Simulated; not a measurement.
# TiCl2: a series of runs, part 2 of 2

A sequence of runs on TiCl2, in the order made. Open shells can settle in several states, so each run is read by itself.

DFT r2SCAN, scalar-relativistic, plane waves, PAW.

## 6. Volume dafm0: 1.0 V/V0

input.yaml reads:

```yaml
crystal:
  lattice:
    - [0.0, 3.1345682117, 3.1345682117]
    - [3.1345682117, 0.0, 3.1345682117]
    - [6.2691364234, 6.2691364234, 0.0]
  atoms:
    - { symbol: Ti, position: [1.0, 0.0, 0.0], spin: 1.0 }
    - { symbol: Cl, position: [0.25, 0.25, 0.125] }
    - { symbol: Cl, position: [0.75, 0.75, 0.375] }
    - { symbol: Ti, position: [1.0, 0.0, 0.5], spin: -1.0 }
    - { symbol: Cl, position: [0.25, 0.25, 0.625] }
    - { symbol: Cl, position: [0.75, 0.75, 0.875] }
basis:
  ecutwfc: 500
kpoints:
  mp_grid: { grid: [8, 8, 4] }
hamiltonian:
  xc: r2scan
scf:
  occupations: { method: gaussian, width: 0.02 }
output:
  forces: true
  stress: true
  eigenvalues: true
  populations: true
  write_density: true
  write_potential: true
  elf: true
  volumetric_format: npy
magnetization:
  spin_polarized: true
```

Launch:

```sh
> dft run input.yaml --threads 1 --pin off --max-ram 2560MiB --backend cpu --events-out ev --progress --plain --runs-dir out
```

Log:

```text
Warning: RAYON_NUM_THREADS=1 ignored (pool sized by the plan → 1); use --threads N
Engine: dft, x86_64-unknown-linux-gnu
Pseudopotentials: kind: paw
Pseudopotential: Ti, paw, valence charge 12, recommended cutoff 500 eV (meta_gga), Ti.paw
Pseudopotential: Cl, paw, valence charge 7, recommended cutoff 500 eV (meta_gga), Cl.paw
Functional definition: r2SCAN
  parameter k0 = 0.174
  parameter k1 = 0.065
  parameter a1 = 4.9479
  exchange = r2scan_x(k0 = k0, k1 = k1, a1 = a1)
  correlation = r2scan_c
Crystal: 6 atoms, lattice volume = 123.195 Å³
Basis set: ecut = 500 eV, 3009 PW (Γ), exchange–correlation on 144×144×288 points (64 copies of the dense FFT grid, shifted against one another)
Bands: 33, of which v1, the nominal top of the filled ones, is band 26 counted from 1 (25 counted from 0)
Symmetry: 12 space group operations
Space group: R-3m (ITA 166), of the structure as read, at distance tolerance 5.0e-5 Å
Magnetic group: BNS 166.102 (UNI 1332), of the structure as read, at distance tolerance 5.0e-5 Å
k-points: 35 of 256
Non-local potential: Ti, projectors of the file, l = 0: 3, l = 1: 2, l = 2: 3, l = 3: 1
Non-local potential: Cl, projectors of the file, l = 0: 2, l = 1: 2, l = 2: 2
PAW form: soft (Blöchl's): semilocal exchange-correlation on the pseudo side does not see the compensation charge
PAW frozen core: Ti, regenerated for the run's functional (the file was generated under x = pbe(κ = 0.804, μ = 0.2195149727645171), c = pbe(β = 0.06672455060314922))
PAW frozen core: Cl, regenerated for the run's functional (the file was generated under x = pbe(κ = 0.804, μ = 0.2195149727645171), c = pbe(β = 0.06672455060314922))
PAW one-centre angular grid: Ti, 590 points (default); XC on 160 Gauss nodes
PAW one-centre angular grid: Cl, 302 points (default); XC on 160 Gauss nodes
Initial density: superposition of atomic densities (chi_scale 0.1, normalization cell, long waves kept (reshape's long-wave potential 0.00 eV rms))
Starting moments: Σ|m| = 2 μB on 2 of 6 sites
Starting magnetic order: antiferromagnet; a translation exchanges its spin sublattices: spin-degenerate at every k-point
Initial wavefunctions: pseudopotential atomic-orbital guess
Functional: x = r2scan, c = r2scan; τ floored in thin density (d = 2e-4 eV/Å³)
SCF iter   1: F=—  HF=-9351.189680 eV  |F-HF|=—  |Δ(HF+E_count)|=         —  Δρ=5.84e-2 (↑5.84e-2 ↓5.84e-2)  dr2=1.50e1  dr2_τ=1.41e-1  dr2_m=1.41e0  M=0.000 μB ∫|m|=3.608 μB  β_m=0.30  ethr=3.10e-3  ⟨swp⟩=6.6  Hψ=4688  notcnv=0
Mixer restart at iter 1: flushing history
preconditioner: auto → Resta (q_TF=auto, 2.363 Å⁻¹)  ε∞=7.9  [insulator: Δε(μ)=0.234 eV  Ē_g=7.642 eV  σ=0.020 eV  W_gap=1.00  n_scr=28 (ndim 8)  ℏωp=20.1 eV  f_vac=0.015  D(μ)=0.00/eV (n_scr^D=0)  ε∞_Penn≈7.9]
spin=Collinear: Resta preconditioning applied to the charge; magnetization (m = ρ↑ − ρ↓) channel mixes plain (no charge-response kernel on spin).
SCF iter   2: F=—  HF=-9351.921889 eV  |F-HF|=—  |Δ(HF+E_count)|=   7.32e-1  Δρ=3.65e-2 (↑3.65e-2 ↓3.65e-2)  dr2=3.99e0  dr2_τ=3.94e-2  dr2_m=7.92e-1  M=0.000 μB ∫|m|=3.778 μB  β_m=0.30  ethr=3.10e-3  ⟨swp⟩=3.0  Hψ=2700  notcnv=0  defer=50  κ⁻¹=1.0e0(r=1)
SCF iter   3: F=—  HF=-9352.359232 eV  |F-HF|=—  |Δ(HF+E_count)|=   4.37e-1  Δρ=1.46e-2 (↑1.46e-2 ↓1.46e-2)  dr2=4.05e-1  dr2_τ=6.62e-3  dr2_m=1.20e-1  M=0.000 μB ∫|m|=3.900 μB  β_m=0.30  ethr=3.10e-3  ⟨swp⟩=3.1  Hψ=2670  notcnv=0  defer=48  κ⁻¹=3.1e-2(r=2)
SCF iter   4: F=—  HF=-9352.508730 eV  |F-HF|=—  |Δ(HF+E_count)|=   1.49e-1  Δρ=6.86e-3 (↑6.86e-3 ↓6.86e-3)  dr2=1.31e-1  dr2_τ=1.16e-3  dr2_m=1.12e-2  M=0.000 μB ∫|m|=3.966 μB  β_m=0.30  ethr=7.79e-4  ⟨swp⟩=3.3  Hψ=1814  notcnv=0  defer=48  κ⁻¹=5.3e-3(r=3)
SCF iter   5: F=—  HF=-9352.579878 eV  |F-HF|=—  |Δ(HF+E_count)|=         —  Δρ=1.95e-3 (↑1.95e-3 ↓1.95e-3)  dr2=2.26e-2  dr2_τ=3.09e-4  dr2_m=9.80e-4  M=0.000 μB ∫|m|=4.026 μB  β_m=0.30  ethr=2.52e-4  ⟨swp⟩=3.5  Hψ=2266  notcnv=0  defer=48
Mixer restart at iter 5: flushing history
SCF iter   6: F=—  HF=-9352.583032 eV  |F-HF|=—  |Δ(HF+E_count)|=   3.15e-3  Δρ=1.50e-3 (↑1.50e-3 ↓1.50e-3)  dr2=1.44e-2  dr2_τ=1.20e-4  dr2_m=5.20e-4  M=0.000 μB ∫|m|=4.030 μB  β_m=0.30  ethr=4.34e-5  ⟨swp⟩=2.0  Hψ=1223  notcnv=0  defer=48  κ⁻¹=1.0e0(r=1)
SCF iter   7: F=—  HF=-9352.586887 eV  |F-HF|=—  |Δ(HF+E_count)|=   3.86e-3  Δρ=4.51e-4 (↑4.51e-4 ↓4.51e-4)  dr2=1.66e-3  dr2_τ=6.28e-6  dr2_m=1.59e-5  M=0.000 μB ∫|m|=4.045 μB  β_m=0.30  ethr=2.77e-5  ⟨swp⟩=3.3  Hψ=1910  notcnv=0  defer=48  κ⁻¹=6.1e-3(r=2)
SCF iter   8: F=—  HF=-9352.587342 eV  |F-HF|=—  |Δ(HF+E_count)|=   4.54e-4  Δρ=3.56e-4 (↑3.56e-4 ↓3.56e-4)  dr2=7.79e-4  dr2_τ=4.86e-6  dr2_m=2.88e-5  M=0.000 μB ∫|m|=4.048 μB  β_m=0.30  ethr=3.19e-6  ⟨swp⟩=1.0  Hψ=1428  notcnv=0  defer=48  κ⁻¹=4.1e-3(r=3)
SCF iter   9: F=—  HF=-9352.587844 eV  |F-HF|=—  |Δ(HF+E_count)|=   5.02e-4  Δρ=1.16e-4 (↑1.16e-4 ↓1.16e-4)  dr2=6.94e-5  dr2_τ=8.39e-7  dr2_m=3.33e-7  M=0.000 μB ∫|m|=4.050 μB  β_m=0.30  ethr=1.50e-6  ⟨swp⟩=2.2  Hψ=1676  notcnv=0  defer=48  κ⁻¹=6.4e-4(r=4)
SCF iter  10: F=—  HF=-9352.587866 eV  |F-HF|=—  |Δ(HF+E_count)|=   2.20e-5  Δρ=5.99e-5 (↑5.99e-5 ↓5.99e-5)  dr2=9.62e-6  dr2_τ=2.47e-7  dr2_m=5.06e-7  M=0.000 μB ∫|m|=4.050 μB  β_m=0.30  ethr=1.33e-7  ⟨swp⟩=2.0  Hψ=1670  notcnv=0  defer=48  κ⁻¹=2.4e-4(r=5)
SCF iter  11: F=—  HF=-9352.587876 eV  |F-HF|=—  |Δ(HF+E_count)|=   1.02e-5  Δρ=3.56e-5 (↑3.56e-5 ↓3.56e-5)  dr2=1.85e-6  dr2_τ=6.85e-8  dr2_m=4.06e-7  M=0.000 μB ∫|m|=4.049 μB  β_m=0.30  ethr=1.85e-8  ⟨swp⟩=2.0  Hψ=1699  notcnv=0  defer=48  κ⁻¹=2.8e-5(r=6)
SCF iter  12: F=—  HF=-9352.587882 eV  |F-HF|=—  |Δ(HF+E_count)|=   6.00e-6  Δρ=9.55e-6 (↑9.55e-6 ↓9.55e-6)  dr2=2.06e-7  dr2_τ=9.20e-9  dr2_m=3.10e-8  M=0.000 μB ∫|m|=4.048 μB  β_m=0.30  ethr=3.55e-9  ⟨swp⟩=2.0  Hψ=2034  notcnv=0  defer=48  κ⁻¹=2.9e-6(r=7)
SCF iter  13: F=—  HF=-9352.587883 eV  |F-HF|=—  |Δ(HF+E_count)|=   1.48e-7  Δρ=5.22e-6 (↑5.22e-6 ↓5.22e-6)  dr2=6.65e-8  dr2_τ=1.42e-9  dr2_m=7.65e-9  M=0.000 μB ∫|m|=4.048 μB  β_m=0.30  ethr=3.96e-10  ⟨swp⟩=2.0  Hψ=1783  notcnv=0  defer=48  κ⁻¹=7.5e-7(r=8)
SCF iter  14: F=-9352.587883 eV  HF=-9352.587883 eV  |F-HF|=9.86e-9  |Δ(HF+E_count)|=   1.12e-8  Δρ=1.52e-6 (↑1.52e-6 ↓1.52e-6)  dr2=6.79e-9  dr2_τ=8.58e-11  dr2_m=8.52e-10  M=0.000 μB ∫|m|=4.048 μB  ethr=1.28e-10  ⟨swp⟩=12.6  Hψ=7605  notcnv=0
SCF 1 converged in 14 iterations: F = -9352.587883 eV  dr2 = 6.79e-9
WARN: an SCF from ferromagnetic starting moments (-1.72, 0.00, 0.00, -1.72, 0.00, 0.00 Bohr magnetons, atom by atom) was not made, by what the run has read of turns of its moments that order reads lower: the deck asks for what bars it, or types moments that do (magnetization.spin_polarized, in the input reference, names some of the keys), or the run goes by scf.lower_state_search: light, the default, which as a rule tries one only behind a close that has lost an order of both signs, or on which an open d or half-filled 4f shell of a PAW file has lost a moment that was set nearer to Hund's than to what is left; or, under a Hubbard U, one that names an f shell that the input leaves bare beside given moments, or a larger moment for a shell of low spin that is given one. standard, with a start from the atoms, tries one behind each close (in a relaxation, ahead of its steps or at their end). To set out from that order, type those moments (crystal.atoms[].spin; where shells were raised to Hund's moment, beside crystal.symmetry.detect: false) under scf.lower_state_search: light. The bands of the close that named these starting moments, or of the one ahead of a search that led to it (under cold or Methfessel-Paxton smearing those of the Gaussian ahead of it) read a cost of -25.80 meV for the turn to them, carried on from a small turn (-25.80 by the pairs of d shells alone)
this state was not tested for a lower state beside it, because the mixer in use, unlike msr1, does not test its closes by its own steps (another_mixer; see scf.mixing.algorithm and scf.lower_state_search)
SCF converged after 14 iterations
Magnetization: 0.0000 μB (26.0000 up, 26.0000 down)
Absolute magnetization: 4.0432 μB (∫|ρ↑−ρ↓|, with the PAW one-centre terms)
Spin contamination: 2.0039 ħ² per cell (⟨S²⟩ above its minimum at these occupations)
Per-site moments (μB) at R_I (Å): [(1.6258638332659163, 1.1197789767562853), (-0.0020112939940770463, 1.1197789767562853), (0.0020112939940768074, 1.1197789767562853), (-1.6258638332659163, 1.1197789767562853), (0.002011293994077139, 1.1197789767562853), (-0.0020112939940769444, 1.1197789767562853)]
Free energy (F): -9352.587883 eV
Harris-Foulkes:  -9352.587883 eV  (|F-HF|=9.86e-9)
Internal energy: -9352.587883 eV  (E = F + TS)
E sigma→0 (E₀):  -9352.587883 eV
Fermi energy:    8.706020 eV
--- Per-component energies (eV) ---
  E_band       = -491.450964
  E_kinetic    = 1190.389544
  E_local      = -3047.106927  (includes V_loc(G=0)·N_el)
  E_nonlocal   = 140.679280
  E_hartree    = 1165.663982
  E_xc         = -603.014235
  E_vxc        = -803.252344  (∫ρ·V_xc dr)
  E_paw        = -4785.441464  (= ΣΔE_a)
  E_vpaw       = -348.853937  (= ΣTr[D̂ρ^β])
  E_aug_tail   = 0.000347  (compensation charges beyond the density's cutoff)
  E_vtau       = 45.363888  (kinetic-family band-sum trace: ∫τ·v_τ [+ j·A + Jᵃ·Aᵃ] dr)
  E_ewald      = -3412.705868
  E_core_change = -1.052541  (= ΣΔE_core)
  E_smearing   = -0.000000  (= −TS)
  E_closure    = 0.000000  (closes the sum)
  Σ components = -9352.587883   (vs F -9352.587883, Δ=0.00e0)
--- Forces (eV/Å), atoms counted from 1 ---
  atom   1  Ti     0.00000000     0.00000000     0.00000000
  atom   2  Cl    -0.01148520    -0.01148520     0.01148520
  atom   3  Cl     0.01148520     0.01148520    -0.01148520
  atom   4  Ti     0.00000000    -0.00000000     0.00000000
  atom   5  Cl    -0.01148520    -0.01148520     0.01148520
  atom   6  Cl     0.01148520     0.01148520    -0.01148520
  max |Σ_I F_I| component: 1.73e-17 eV/Å
--- Stress (GPa, compression-positive) ---
        0.090277       0.051159      -0.051159
        0.051159       0.090277      -0.051159
       -0.051159      -0.051159       0.090277
  P = ⅓ Tr σ = 0.0903 GPa (0.903 kbar)
--- Band table (eV; the first three rows and the last of 70) ---
  k-point 0 ↑: bands = ["-51.8038", "-49.9910", "-27.1397", "-27.1274", "-27.1274", "-25.2442", "-25.2197", "-25.2197", "-10.2252", "-9.2860", "-9.1823", "-8.2207", "1.7881", "1.7894", "1.7894", "2.5418", "2.5824", "2.5824", "2.8209", "3.0675", "3.0675", "4.4619", "4.4628", "4.4628", "7.4592", "7.4592", "9.9171", "10.1477", "10.1477", "10.9622", "10.9622", "11.2230", "11.3483"]
  k-point 1 ↑: bands = ["-51.8038", "-49.9910", "-27.1397", "-27.1274", "-27.1274", "-25.2443", "-25.2197", "-25.2197", "-10.1460", "-9.6051", "-8.8640", "-8.3074", "1.8577", "1.8577", "1.9095", "2.3495", "2.3495", "2.4466", "3.0210", "3.3680", "3.3680", "4.1692", "4.2792", "4.2792", "7.5139", "7.5139", "9.8983", "10.2577", "10.2577", "10.8272", "10.8272", "10.9431", "11.4852"]
  k-point 2 ↑: bands = ["-51.8038", "-49.9910", "-27.1397", "-27.1274", "-27.1274", "-25.2443", "-25.2197", "-25.2197", "-9.9278", "-9.9214", "-8.5425", "-8.5390", "2.0368", "2.0368", "2.0737", "2.0737", "2.1779", "2.2021", "3.5147", "3.5911", "3.8228", "3.8228", "3.8759", "3.8759", "7.5662", "7.5662", "9.9184", "10.5112", "10.5112", "10.5490", "10.5490", "10.5856", "11.4500"]
  k-point 34 ↓: bands = ["-51.8035", "-49.9906", "-27.1384", "-27.1348", "-27.1322", "-25.2425", "-25.2292", "-25.2258", "-9.2853", "-9.2819", "-9.0959", "-9.0905", "1.0412", "1.0910", "1.3519", "1.4437", "2.7903", "2.8020", "2.9433", "2.9497", "4.2439", "4.2459", "4.8145", "4.8448", "7.6620", "7.7006", "9.7557", "9.8203", "9.9505", "10.5977", "10.7212", "10.8323", "10.9488"]
--- Löwdin populations: 6 sites ---
  site symbol       q [e]    m [muB]
     0     Ti     11.0800     1.9891
     1     Cl      7.4115    -0.0123
     2     Cl      7.4115     0.0123
     3     Ti     11.0800    -1.9891
     4     Cl      7.4115     0.0123
     5     Cl      7.4115    -0.0123
  spilling = 0.003733 (of n_electrons = 52.000000)
```

Caution: the run may have ended on a state that is not the lowest.

Run time: 50 s. Hardware: 1 thread of Intel Xeon at 2.70GHz, shared host; peak memory 1 GiB.

Density in a lattice plane of the grid's cell (edges 4.43 and 8.87 Å, at 0.000 of the third edge), which holds Ti.

Ten even steps from ' ' (0.10 e/Å³) to '@' (10.26 e/Å³):
```
****::                ..
  ..                    
                        
                        
                        
                        
                        
                      ..
**..                ::**
@@##..              ..##
****::                ..
  ..                    
                        
                        
                        
                        
                        
                      ..
**..                ::**
@@##..              ..##
```
Columns run along the first of these edges and rows up along the second, over one cell in 12 and 20 even steps from the bottom left corner. Atoms in the plane (fractional): Ti at (0.00, 1.00), Ti at (0.00, 0.50).

ELF in the same plane.

Ten even steps from ' ' (0.00) to '@' (0.83):
```
**++##..  --====--....**
--++==....++%%@@@@##::  
          ==%%@@@@@@##::
  ::====..  ==@@@@@@%%--
  --%%@@%%--..--%%@@%%--
  --%%@@@@%%==..::====::
  ..##@@@@@@%%==        
--  ::##@@@@@@**....==++
****....--====--  ..##**
  ++++              ++++
****##..  --====--....**
--++==....**@@@@@@##::  
          ==%%@@@@@@##..
  ::====::..==%%@@@@%%--
  --%%@@%%--..--%%@@%%--
  --%%@@@@@@==  ..====::
  ::##@@@@@@%%==        
--  ::##@@@@%%++....==++
****....--====--  ..##++
  ++++              ++++
```
Columns run along the first of these edges and rows up along the second, over one cell in 12 and 20 even steps from the bottom left corner. Atoms in the plane (fractional): Ti at (0.00, 1.00), Ti at (0.00, 0.50).

Both are smooth fields of the valence electrons: close to the nuclei they are not physical.

Spin density (up less down) in a lattice plane of the grid's cell (edges 4.43 and 8.87 Å, at 0.000 of the third edge), which holds Ti.

Ten even steps from ' ' (-1.52 e/Å³) to '@' (1.58 e/Å³):
```
####++++============++++
++++++++==============++
====++==================
========================
========================
========================
========================
========================
::====================::
  ::==================::
::::====================
========================
========================
========================
========================
========================
====================++==
++++==============++++++
##++++============++++##
@@##++++==========++++##
```
Columns run along the first of these edges and rows up along the second, over one cell in 12 and 20 even steps from the bottom left corner. Atoms in the plane (fractional): Ti at (0.00, 1.00), Ti at (0.00, 0.50).

Outside the cores ELF peaks at 0.90 in the shell around Cl, 0.8 Å from Cl.

## 7. Volume dafm0: 1.04 V/V0

Edit input.yaml of step 6 so:

```diff
@@ -2,5 +2,5 @@
   lattice:
-    - [0.0, 3.1345682117, 3.1345682117]
-    - [3.1345682117, 0.0, 3.1345682117]
-    - [6.2691364234, 6.2691364234, 0.0]
+    - [0.0, 3.1758172606, 3.1758172606]
+    - [3.1758172606, 0.0, 3.1758172606]
+    - [6.3516345212, 6.3516345212, 0.0]
   atoms:
@@ -25,6 +25,2 @@
   populations: true
-  write_density: true
-  write_potential: true
-  elf: true
-  volumetric_format: npy
 magnetization:
```

Launch:

```sh
> dft run input.yaml --threads 1 --pin off --max-ram 2560MiB --backend cpu --events-out ev --progress --plain --runs-dir out
```

Log, cut to the lines that bear on the results:

```text
Warning: RAYON_NUM_THREADS=1 ignored (pool sized by the plan → 1); use --threads N
[...]
Pseudopotentials: kind: paw
Pseudopotential: Ti, paw, valence charge 12, recommended cutoff 500 eV (meta_gga), Ti.paw
Pseudopotential: Cl, paw, valence charge 7, recommended cutoff 500 eV (meta_gga), Cl.paw
Functional definition: r2SCAN
[...]
Crystal: 6 atoms, lattice volume = 128.123 Å³
Basis set: ecut = 500 eV, 3261 PW (Γ), exchange–correlation on 144×144×288 points (64 copies of the dense FFT grid, shifted against one another)
[...]
WARN: an SCF from ferromagnetic starting moments (-1.74, 0.00, 0.00, -1.74, 0.00, 0.00 Bohr magnetons, atom by atom) was not made, by what the run has read of turns of its moments that order reads lower: the deck asks for what bars it, or types moments that do [...]
  atom   6  Cl     0.00951085     0.00951085    -0.00951085
[...]
--- Stress (GPa, compression-positive) ---
       -2.010748       0.045884      -0.045884
        0.045884      -2.010748      -0.045884
       -0.045884      -0.045884      -2.010748
  P = ⅓ Tr σ = -2.0107 GPa (-20.107 kbar)
--- Band table (eV; the first three rows and the last of 70) ---
[...]
--- Löwdin populations: 6 sites ---
  site symbol       q [e]    m [muB]
     0     Ti     11.0458     1.9980
     1     Cl      7.4304    -0.0126
     2     Cl      7.4304     0.0126
     3     Ti     11.0458    -1.9980
     4     Cl      7.4304     0.0126
     5     Cl      7.4304    -0.0126
  spilling = 0.003590 (of n_electrons = 52.000000)
```

Caution: the run may have ended on a state that is not the lowest.

It took 2.4 min on 1 thread of Intel Xeon at 2.70GHz, shared host; peak memory 1.5 GiB.

## 8. The runs at a glance

What follows sums up all 2 parts.

| step | level | volume (Å³/atom) | pressure (GPa) | gap on the mesh (eV) | largest spin moment (μB) | time |
| --- | --- | --- | --- | --- | --- | --- |
| 2 | r2SCAN, scalar-relativistic | 16.426 | 21.4 | 1.68 | 1.45 | 32 s |
| 3 | r2SCAN, scalar-relativistic | 17.658 | 12.4 | 1.86 | 1.51 | 37 s |
| 4 | r2SCAN, scalar-relativistic | 18.890 | 5.9 | 1.97 | 1.57 | 34 s |
| 5 | r2SCAN, scalar-relativistic | 19.711 | 2.7 | 1.99 | 1.60 | 38 s |
| 6 | r2SCAN, scalar-relativistic | 20.533 | 0.1 | 1.98 | 1.63 | 50 s |
| 7 | r2SCAN, scalar-relativistic | 21.354 | -2.0 | 1.96 | 1.65 | 2.4 min |

Each row holds for the state that its run reached, which need not be the ground state, so the rows aren't joined into a trend here.

The gaps are Kohn-Sham values of a semilocal functional, not quasiparticle or optical gaps. Such gaps usually fall short of the measured ones.
